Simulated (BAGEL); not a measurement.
# GaH2Cl (SMILES [H][Ga]([H])[Cl]): a chain of runs

Wanted: a single-point energy (HF/6-31G*), then the energy (CASPT2(2,2)/6-31G*) of GaH2Cl. 

Program for the calculation: BAGEL 1.2.2.

5 further runs of the same task are left out: 5 set aside as unsound or not needed.

## (1) The molecule

GaH2Cl has 4 atoms, charge 0, and is taken as a singlet. As SMILES, `[H][Ga]([H])[Cl]`. The shape comes from GFN2-xTB, which is rough for such elements, and wasn't checked as a minimum.

Bond lengths: Ga1–Cl4 2.069 Å, Ga1–H2 1.564 Å, Ga1–H3 1.564 Å. Angles: H2–Ga1–Cl4 121.1°, H3–Ga1–Cl4 121.1°, H2–Ga1–H3 117.7°.

## (2) The energy at HF/6-31G(d) (density fitting with svp-jkfit, spherical functions) (run 1)

Input file input.json:

```json
{ "bagel": [

{
  "title": "molecule",
  "basis": "6-31gs.json",
  "df_basis": "svp-jkfit",
  "angstrom": true,
  "geometry": [
    { "atom": "Ga", "xyz": [    0.057870,    0.096670,   -0.000620 ] },
    { "atom": "H", "xyz": [    1.622030,    0.103190,    0.012100 ] },
    { "atom": "H", "xyz": [   -0.675260,    1.478330,   -0.019590 ] },
    { "atom": "Cl", "xyz": [   -1.004640,   -1.678190,    0.008110 ] }
  ]
},
{
  "title": "hf"
},
{
  "title": "print",
  "file": "orbitals.molden",
  "orbitals": true
}

]}
```

The basis set 6-31G* is read from a file made from the Basis Set Exchange's data (not shown).

On the command line:

```sh
$ BAGEL_NUM_THREADS=1 BAGEL input.json > input.out
```

Output:

```text
* using 1 threads per process

  ===============================================================
  ===============================================================

  *** Geometry ***

  { "atom" : "Ga", "xyz" : [      0.109358,      0.182680,     -0.001172 ] },
  { "atom" : "H", "xyz" : [      3.065192,      0.195001,      0.022866 ] },
  { "atom" : "H", "xyz" : [     -1.276056,      2.793639,     -0.037020 ] },
  { "atom" : "Cl", "xyz" : [     -1.898494,     -3.171319,      0.015326 ] },

  Number of auxiliary basis functions:      430

  Since a DF basis is specified, we compute 2- and 3-index integrals:
    o Being stored without compression. Storage requirement is 0.010 GB

  Number of basis functions:       54
  Number of electrons      :       50

    * METHOD: MOLECULE                             0.12

  *** RHF ***

  === Nuclear Repulsion ===
   161.6548195164

      * DIIS with orbital gradients will be used.

  === RHF iteration (6-31gs.json) ===
      0      -2383.59150538          0.01127576           0.03
      1      -2383.63508016          0.00659353           0.03
      2      -2383.64410352          0.00111968           0.03
      3      -2383.64460667          0.00033884           0.04
      4      -2383.64466305          0.00003954           0.03
      5      -2383.64466383          0.00000886           0.03
      6      -2383.64466387          0.00000296           0.03
      7      -2383.64466388          0.00000075           0.03
      8      -2383.64466388          0.00000029           0.03
      9      -2383.64466388          0.00000006           0.03
     10      -2383.64466388          0.00000002           0.03
     11      -2383.64466388          0.00000000           0.03
    * SCF iteration converged.

    * Permanent dipole moment:
           (   -0.304287,    -0.508298,     0.002806) a.u.

    * METHOD: HF                                   0.48

    * METHOD: PRINT                                0.00

  ===============================================================
```

Wall time 0.94 s (1 thread of Intel Xeon 6975P-C (Granite Rapids), shared host); peak memory 0.08 GiB.

## (3) The energy at CASPT2(2,2)/6-31G(d) (density fitting with svp-jkfit, spherical functions) (run 2)

Input file caspt2.json:

```json
{ "bagel" : [

{
  "title" : "molecule",
  "basis" : "6-31gs.json",
  "df_basis" : "svp-jkfit",
  "angstrom" : true,
  "geometry" : [
    { "atom" : "Ga", "xyz" : [       0.057870,       0.096670,      -0.000620 ] },
    { "atom" : "H", "xyz" : [       1.622030,       0.103190,       0.012100 ] },
    { "atom" : "H", "xyz" : [      -0.675260,       1.478330,      -0.019590 ] },
    { "atom" : "Cl", "xyz" : [      -1.004640,      -1.678190,       0.008110 ] }
  ]
},

{ "title" : "hf", "charge" : 0 },

{
  "title" : "casscf",
  "nstate" : 1,
  "nact" : 2,
  "nclosed" : 24,
  "charge" : 0,
  "active" : [21, 27],
  "maxiter" : 200,
  "natocc" : true,
  "canonical" : true,
  "maxiter_micro" : 10
},

{ "title" : "print", "file" : "orbitals.molden", "orbitals" : true },

{ "title" : "smith", "method" : "caspt2", "ms" : true, "xms" : true, "sssr" : true, "shift" : 0.2, "ncore" : 14 }

]}
```

The basis set 6-31G* is read from a file made from the Basis Set Exchange's data (not shown).

On the command line:

```sh
$ BAGEL_NUM_THREADS=1 BAGEL caspt2.json > caspt2.out
```

Output:

```text
* using 1 threads per process

  ===============================================================
  ===============================================================

  *** Geometry ***

  { "atom" : "Ga", "xyz" : [      0.109358,      0.182680,     -0.001172 ] },
  { "atom" : "H", "xyz" : [      3.065192,      0.195001,      0.022866 ] },
  { "atom" : "H", "xyz" : [     -1.276056,      2.793639,     -0.037020 ] },
  { "atom" : "Cl", "xyz" : [     -1.898494,     -3.171319,      0.015326 ] },

  Number of auxiliary basis functions:      430

  Since a DF basis is specified, we compute 2- and 3-index integrals:
    o Being stored without compression. Storage requirement is 0.010 GB

  Number of basis functions:       54
  Number of electrons      :       50

    * METHOD: MOLECULE                             0.15

  *** RHF ***

  === Nuclear Repulsion ===
   161.6548195164

      * DIIS with orbital gradients will be used.

  === RHF iteration (6-31gs.json) ===
      0      -2383.59150538          0.01127576           0.04
      1      -2383.63508016          0.00659353           0.04
      2      -2383.64410352          0.00111968           0.05
      3      -2383.64460667          0.00033884           0.03
      4      -2383.64466305          0.00003954           0.04
      5      -2383.64466383          0.00000886           0.03
      6      -2383.64466387          0.00000296           0.03
      7      -2383.64466388          0.00000075           0.03
      8      -2383.64466388          0.00000029           0.03
      9      -2383.64466388          0.00000006           0.03
     10      -2383.64466388          0.00000002           0.03
     11      -2383.64466388          0.00000000           0.03
    * SCF iteration converged.

    * Permanent dipole moment:
           (   -0.304287,    -0.508298,     0.002806) a.u.

    * METHOD: HF                                   0.50

  ---------------------------
      CASSCF calculation
  ---------------------------

    ==== Active orbitals : =====
         Orbital 21
         Orbital 27
    ============================

    * nstate   :      1
    * nclosed  :     24
    * nact     :      2
    * nvirt    :     28
  === CASSCF iteration (6-31gs.json) ===

    * Using the second-order algorithm

      0  0     -2383.64477336     3.19e-05      0.01

      1  0     -2383.64696169     2.41e-04      0.11

      2  0     -2383.65045140     3.86e-04      0.10

      3  0     -2383.65129770     2.01e-04      0.15

      4  0     -2383.65187611     8.26e-05      0.12

  ERROR: EXCEPTION RAISED:  max size reached in AugHess
```

It took 1.6 s on 1 thread of Intel Xeon 6975P-C (Granite Rapids), shared host; peak memory 0.14 GiB.

No converged result was reached.

## (4) Outcome

```
                       quantity                      value
 run 1, HF/6-31G*: total energy             -2383.64466 Eh
run 1, HF/6-31G*: dipole moment                     1.51 D
  run 1, HF/6-31G*: HOMO energy                  -11.47 eV
  run 1, HF/6-31G*: LUMO energy                    0.97 eV
run 1, HF/6-31G*: HOMO–LUMO gap                   12.44 eV
      run 2, CASPT2(2,2)/6-31G*  no result (not converged)
```

In words: 1 of the 2 runs did not end normally.
